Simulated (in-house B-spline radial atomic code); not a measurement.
**Ra¹⁴⁺: excited configurations in jj coupling**

How much energy does it take to promote electrons of Ra¹⁴⁺ to other shells? Each configuration is solved by itself and compared with the reference.

Program: in-house B-spline radial atomic code version 1. Level of theory: Dirac-Hartree-Fock, average of configuration, Fermi nucleus, basis-set limit. These are calculated values, not measurements, unless marked.

**1. The atom as given**

| Quantity | Value |
| --- | --- |
| element | radium (Z = 88) |
| charge | +14 |
| electrons | 74 |
| configuration | 1s2 2s2 2p6 3s2 3p6 3d10 4s2 4p6 4d10 4f14 5s2 5p6 5d-4 5d+2 |
| Hamiltonian | Dirac-Coulomb |
| nucleus | Fermi, rms radius 5.721 fm |

In configurations, a minus sign after the shell means j = l − 1/2 and a plus sign j = l + 1/2; the count of electrons follows.

The run's settings:

```ini
Z = 88
electrons = 74.0
configuration = 1s2 2s2 2p6 3s2 3p6 3d10 4s2 4p6 4d10 4f14 5s2 5p6 5d-4 5d+2
hamiltonian = dirac
method = hf
spin_polarised = False
nucleus = fermi
rms_radius = 5.7211
mass_number = 226
atomic_mass = 226.025408186
speed_of_light = 137.035999084
```

The reference is known from an earlier run: -24968.909376 hartree in all. Up to eight levels, counted from the top:

```
orbital  occupation  energy (eV)  <r> (bohr)
  4d5/2           6      -870.59      0.3868
  4f5/2           6      -550.64      0.3814
  4f7/2           8      -541.56      0.3862
  5s1/2           2      -500.81      0.7223
  5p1/2           2      -443.20      0.7517
  5p3/2           4      -394.50      0.8154
  5d3/2           4      -306.93      0.8961
  5d5/2           2      -299.27      0.9178
```

**2. Configuration 1s2 2s2 2p6 3s2 3p6 3d10 4s2 4p6 4d10 4f14 5s2 5p-1 5p+4 5d+6 8s1**

Settings: those of step 1 with these lines changed.

```diff
@@ -2,3 +2,3 @@
 electrons = 74.0
-configuration = 1s2 2s2 2p6 3s2 3p6 3d10 4s2 4p6 4d10 4f14 5s2 5p6 5d-4 5d+2
+configuration = 1s2 2s2 2p6 3s2 3p6 3d10 4s2 4p6 4d10 4f14 5s2 5p-1 5p+4 5d+6 8s1
 hamiltonian = dirac
```

From the run's result record (rounded, not every field):

```text
{
  "status": "converged",
  "scf [iteration, energy, orbital gradient]": [
    [1, -24927.5073361, 1.68],
    [2, -24950.2864235, 0.786],
    [3, -24955.1717479, 0.182],
    [4, -24955.4695283, 0.0575],
    [5, -24955.4886335, 0.0226],
    [6, -24955.4929143, 0.00365],
    [7, -24955.4930016, 0.000185],
    [8, -24955.4930018, 1.66e-05],
    [9, -24955.4930018, 2.74e-07]
  ],
  "energy [hartree]": {"total": -24955.4930018, "kinetic": 29852.1105156, "nuclear": -63066.299661, "coulomb": 8678.92160804, "exact_exchange": -420.225464499},
  "breit [hartree]": {"gaunt": 35.65654, "retardation": -3.77133, "frequency_dependence": -0.8060278},
  "qed [hartree]": {"self_energy": 28.02974, "uehling": -6.54191, "wichmann_kroll": 0.3303282},
  "recoil [hartree]": 0.03525902,
  "total_with_corrections [hartree]": -24902.560402,
  "orbitals [hartree, bohr; first row names the columns]": [
    ["name", "occ", "eps", "<r>"],
    ["1s1/2", 2.0, -3856.0337, 0.014565],
    ["2s1/2", 2.0, -722.8042, 0.060429],
    ["2p1/2", 2.0, -695.23925, 0.049275],
    ["2p3/2", 4.0, -582.1127, 0.058921],
    ["3s1/2", 2.0, -189.66712, 0.15697],
    ["3p1/2", 2.0, -177.20672, 0.14801],
    ["3p3/2", 4.0, -151.17084, 0.16535],
    ["3d3/2", 4.0, -131.29008, 0.14324],
    ["3d5/2", 6.0, -125.97898, 0.14839],
    ["4s1/2", 2.0, -55.483636, 0.34297],
    ["4p1/2", 2.0, -49.859749, 0.34304],
    ["4p3/2", 4.0, -43.189257, 0.376],
    ["4d3/2", 4.0, -34.129186, 0.37568],
    ["4d5/2", 6.0, -32.96034, 0.38547],
    ["4f5/2", 6.0, -21.106157, 0.3794],
    ["4f7/2", 8.0, -20.834499, 0.38558],
    ["5s1/2", 2.0, -19.056776, 0.71744],
    ["5p1/2", 1.0, -16.733649, 0.74185],
    ["5p3/2", 4.0, -15.341277, 0.80785],
    ["5d5/2", 6.0, -11.665963, 0.90231],
    ["8s1/2", 1.0, -3.4830169, 3.26]
  ],
  "sum_r [bohr^k]": {"-1": 716.7656, "1": 29.35351, "2": 27.71589},
  "energy_minus_base [hartree]": 13.4163746,
  "energy_minus_base_with_corrections [hartree]": 13.3743096
}
```

Run time: 2 s. Hardware: 1 thread, shared host.

energy_minus_base is the energy less that of the reference run.

**3. 1s2 2s2 2p6 3s2 3p6 3d10 4s2 4p6 4d10 4f14 5s2 5p6 5d-2 5d+3 7s1**

The run's settings:

```ini
Z = 88
electrons = 74.0
configuration = 1s2 2s2 2p6 3s2 3p6 3d10 4s2 4p6 4d10 4f14 5s2 5p6 5d-2 5d+3 7s1
hamiltonian = dirac
method = hf
spin_polarised = False
nucleus = fermi
rms_radius = 5.7211
mass_number = 226
atomic_mass = 226.025408186
speed_of_light = 137.035999084
```

From the record:

```text
{
  "status": "converged",
  "scf [iteration, energy, orbital gradient]": [
    [1, -24935.1178644, 1.69],
    [2, -24957.0144844, 0.79],
    [3, -24962.2298797, 0.173],
    [4, -24962.5303004, 0.055],
    [5, -24962.5486459, 0.0212],
    [6, -24962.5528388, 0.00375],
    [7, -24962.5529483, 0.000182],
    [8, -24962.5529485, 1.23e-05],
    [9, -24962.5529485, 4.23e-07]
  ],
  "energy [hartree]": {"total": -24962.5529485, "kinetic": 29865.6721948, "nuclear": -63111.0443468, "coulomb": 8702.39748565, "exact_exchange": -419.578282087},
  "breit [hartree]": {"gaunt": 35.69484, "retardation": -3.773952, "frequency_dependence": -0.8047035},
  "qed [hartree]": {"self_energy": 28.03249, "uehling": -6.543065, "wichmann_kroll": 0.3303945},
  "recoil [hartree]": 0.03525258,
  "total_with_corrections [hartree]": -24909.5816922,
  "orbitals [hartree, bohr; first row names the columns]": [
    ["name", "occ", "eps", "<r>"],
    ["1s1/2", 2.0, -3855.5678, 0.014565],
    ["2s1/2", 2.0, -722.42254, 0.060431],
    ["2p1/2", 2.0, -694.88376, 0.049276],
    ["2p3/2", 4.0, -581.71108, 0.058922],
    ["3s1/2", 2.0, -189.31554, 0.15697],
    ["3p1/2", 2.0, -176.87708, 0.148],
    ["3p3/2", 4.0, -150.81152, 0.16535],
    ["3d3/2", 4.0, -130.96462, 0.14322],
    ["3d5/2", 6.0, -125.60307, 0.14842],
    ["4s1/2", 2.0, -55.146813, 0.34304],
    ["4p1/2", 2.0, -49.577917, 0.34256],
    ["4p3/2", 4.0, -42.838828, 0.37625],
    ["4d3/2", 4.0, -33.84668, 0.37589],
    ["4d5/2", 6.0, -32.581786, 0.38643],
    ["4f5/2", 6.0, -20.793251, 0.38044],
    ["4f7/2", 8.0, -20.480871, 0.38576],
    ["5s1/2", 2.0, -18.880711, 0.71861],
    ["5p1/2", 2.0, -16.605085, 0.74617],
    ["5p3/2", 4.0, -14.988155, 0.81003],
    ["5d3/2", 2.0, -11.689842, 0.88594],
    ["5d5/2", 3.0, -11.429086, 0.90697],
    ["7s1/2", 1.0, -5.1531432, 2.2197]
  ],
  "sum_r [bohr^k]": {"-1": 717.2741, "1": 28.16821, "2": 21.0993},
  "energy_minus_base [hartree]": 6.35642788,
  "energy_minus_base_with_corrections [hartree]": 6.35301935
}
```

Run time: 2.1 s. Hardware: 1 thread, shared host.

**4. 1s2 2s2 2p6 3s2 3p6 3d10 4s2 4p6 4d10 4f14 5s2 5p6 5d-1 5d+4 9s1**

The run's settings:

```ini
Z = 88
electrons = 74.0
configuration = 1s2 2s2 2p6 3s2 3p6 3d10 4s2 4p6 4d10 4f14 5s2 5p6 5d-1 5d+4 9s1
hamiltonian = dirac
method = hf
spin_polarised = False
nucleus = fermi
rms_radius = 5.7211
mass_number = 226
atomic_mass = 226.025408186
speed_of_light = 137.035999084
```

From the record:

```text
{
  "status": "converged",
  "scf [iteration, energy, orbital gradient]": [
    [1, -24932.0621353, 1.65],
    [2, -24954.232889, 0.801],
    [3, -24959.344694, 0.177],
    [4, -24959.6425592, 0.0526],
    [5, -24959.660883, 0.0216],
    [6, -24959.6650757, 0.00362],
    [7, -24959.665177, 0.000177],
    [8, -24959.6651772, 1.43e-05],
    [9, -24959.6651772, 3.74e-07]
  ],
  "energy [hartree]": {"total": -24959.6651772, "kinetic": 29861.7567822, "nuclear": -63085.0910324, "coulomb": 8683.44263409, "exact_exchange": -419.773561011},
  "breit [hartree]": {"gaunt": 35.68886, "retardation": -3.773725, "frequency_dependence": -0.8049645},
  "qed [hartree]": {"self_energy": 28.03083, "uehling": -6.542529, "wichmann_kroll": 0.3303689},
  "recoil [hartree]": 0.03524824,
  "total_with_corrections [hartree]": -24906.7010896,
  "orbitals [hartree, bohr; first row names the columns]": [
    ["name", "occ", "eps", "<r>"],
    ["1s1/2", 2.0, -3855.8534, 0.014565],
    ["2s1/2", 2.0, -722.69905, 0.06043],
    ["2p1/2", 2.0, -695.15313, 0.049275],
    ["2p3/2", 4.0, -581.99497, 0.058922],
    ["3s1/2", 2.0, -189.58366, 0.15697],
    ["3p1/2", 2.0, -177.14412, 0.14799],
    ["3p3/2", 4.0, -151.08235, 0.16535],
    ["3d3/2", 4.0, -131.22325, 0.14323],
    ["3d5/2", 6.0, -125.88054, 0.14841],
    ["4s1/2", 2.0, -55.408917, 0.34303],
    ["4p1/2", 2.0, -49.830453, 0.34259],
    ["4p3/2", 4.0, -43.105634, 0.37619],
    ["4d3/2", 4.0, -34.088368, 0.37593],
    ["4d5/2", 6.0, -32.858092, 0.38631],
    ["4f5/2", 6.0, -21.047722, 0.38015],
    ["4f7/2", 8.0, -20.749096, 0.38575],
    ["5s1/2", 2.0, -19.121865, 0.71834],
    ["5p1/2", 2.0, -16.765698, 0.74484],
    ["5p3/2", 4.0, -15.270203, 0.80925],
    ["5d3/2", 1.0, -11.91488, 0.8845],
    ["5d5/2", 4.0, -11.670409, 0.9052],
    ["9s1/2", 1.0, -2.508978, 4.5089]
  ],
  "sum_r [bohr^k]": {"-1": 716.9792, "1": 30.46099, "2": 38.2326},
  "energy_minus_base [hartree]": 9.24419917,
  "energy_minus_base_with_corrections [hartree]": 9.23362196
}
```

Run time: 2.1 s. Hardware: 1 thread, shared host.

**5. 1s2 2s2 2p6 3s2 3p6 3d10 4s2 4p6 4d10 4f14 5s2 5p-1 5p+4 5d-2 5d+4 8p+1**

The run's settings:

```ini
Z = 88
electrons = 74.0
configuration = 1s2 2s2 2p6 3s2 3p6 3d10 4s2 4p6 4d10 4f14 5s2 5p-1 5p+4 5d-2 5d+4 8p+1
hamiltonian = dirac
method = hf
spin_polarised = False
nucleus = fermi
rms_radius = 5.7211
mass_number = 226
atomic_mass = 226.025408186
speed_of_light = 137.035999084
```

From the record:

```text
{
  "status": "converged",
  "scf [iteration, energy, orbital gradient]": [
    [1, -24927.4422679, 1.66],
    [2, -24949.7611227, 0.806],
    [3, -24955.109002, 0.177],
    [4, -24955.419117, 0.0496],
    [5, -24955.4385111, 0.0213],
    [6, -24955.4428258, 0.00385],
    [7, -24955.4429254, 0.00017],
    [8, -24955.4429255, 1.17e-05],
    [9, -24955.4429255, 4.7e-07]
  ],
  "energy [hartree]": {"total": -24955.4429255, "kinetic": 29852.7204755, "nuclear": -63067.236726, "coulomb": 8677.63718765, "exact_exchange": -418.563862602},
  "breit [hartree]": {"gaunt": 35.6638, "retardation": -3.771359, "frequency_dependence": -0.8058483},
  "qed [hartree]": {"self_energy": 28.02662, "uehling": -6.541401, "wichmann_kroll": 0.330304},
  "recoil [hartree]": 0.03526808,
  "total_with_corrections [hartree]": -24902.5055427,
  "orbitals [hartree, bohr; first row names the columns]": [
    ["name", "occ", "eps", "<r>"],
    ["1s1/2", 2.0, -3856.0151, 0.014565],
    ["2s1/2", 2.0, -722.79109, 0.060429],
    ["2p1/2", 2.0, -695.24485, 0.049276],
    ["2p3/2", 4.0, -582.0882, 0.058921],
    ["3s1/2", 2.0, -189.66155, 0.15697],
    ["3p1/2", 2.0, -177.20732, 0.14801],
    ["3p3/2", 4.0, -151.16342, 0.16534],
    ["3d3/2", 4.0, -131.30843, 0.14322],
    ["3d5/2", 6.0, -125.95947, 0.14841],
    ["4s1/2", 2.0, -55.478693, 0.34299],
    ["4p1/2", 2.0, -49.878657, 0.34293],
    ["4p3/2", 4.0, -43.178541, 0.37604],
    ["4d3/2", 4.0, -34.168637, 0.37551],
    ["4d5/2", 6.0, -32.930143, 0.38613],
    ["4f5/2", 6.0, -21.120152, 0.37977],
    ["4f7/2", 8.0, -20.820873, 0.38539],
    ["5s1/2", 2.0, -19.063445, 0.71769],
    ["5p1/2", 1.0, -16.906113, 0.74352],
    ["5p3/2", 4.0, -15.265948, 0.80781],
    ["5d3/2", 2.0, -11.835635, 0.88496],
    ["5d5/2", 4.0, -11.663939, 0.90256],
    ["8p3/2", 1.0, -3.1368735, 3.5571]
  ],
  "sum_r [bohr^k]": {"-1": 716.7763, "1": 29.62285, "2": 29.92956},
  "energy_minus_base [hartree]": 13.4664508,
  "energy_minus_base_with_corrections [hartree]": 13.4291689
}
```

Wall time 2.2 s (1 thread, shared host).

**6. The excitation energies**

| net move | configuration | energy above the reference (eV) | with Breit, QED, recoil (eV) | largest <r> (bohr) |
| --- | --- | --- | --- | --- |
| 2×5d3/2 → 5d5/2, 7s | 1s2 2s2 2p6 3s2 3p6 3d10 4s2 4p6 4d10 4f14 5s2 5p6 5d-2 5d+3 7s1 | 172.97 | 172.87 | 2.22 |
| 3×5d3/2 → 2×5d5/2, 9s | 1s2 2s2 2p6 3s2 3p6 3d10 4s2 4p6 4d10 4f14 5s2 5p6 5d-1 5d+4 9s1 | 251.55 | 251.26 | 4.51 |
| 4×5d3/2, 5p1/2 → 4×5d5/2, 8s | 1s2 2s2 2p6 3s2 3p6 3d10 4s2 4p6 4d10 4f14 5s2 5p-1 5p+4 5d+6 8s1 | 365.08 | 363.93 | 3.26 |
| 2×5d3/2, 5p1/2 → 2×5d5/2, 8p3/2 | 1s2 2s2 2p6 3s2 3p6 3d10 4s2 4p6 4d10 4f14 5s2 5p-1 5p+4 5d-2 5d+4 8p+1 | 366.44 | 365.43 | 3.56 |

**Reading.** The lowest of them is 2×5d3/2 → 5d5/2, 7s at 172.97 eV and the highest 2×5d3/2, 5p1/2 → 2×5d5/2, 8p3/2 at 366.44 eV. Koopmans' estimate of the ionisation threshold is 299.27 eV; 2 configurations exceed it by over 2 % and could autoionise. These are averages over configurations, without correlation, not spectroscopic levels.
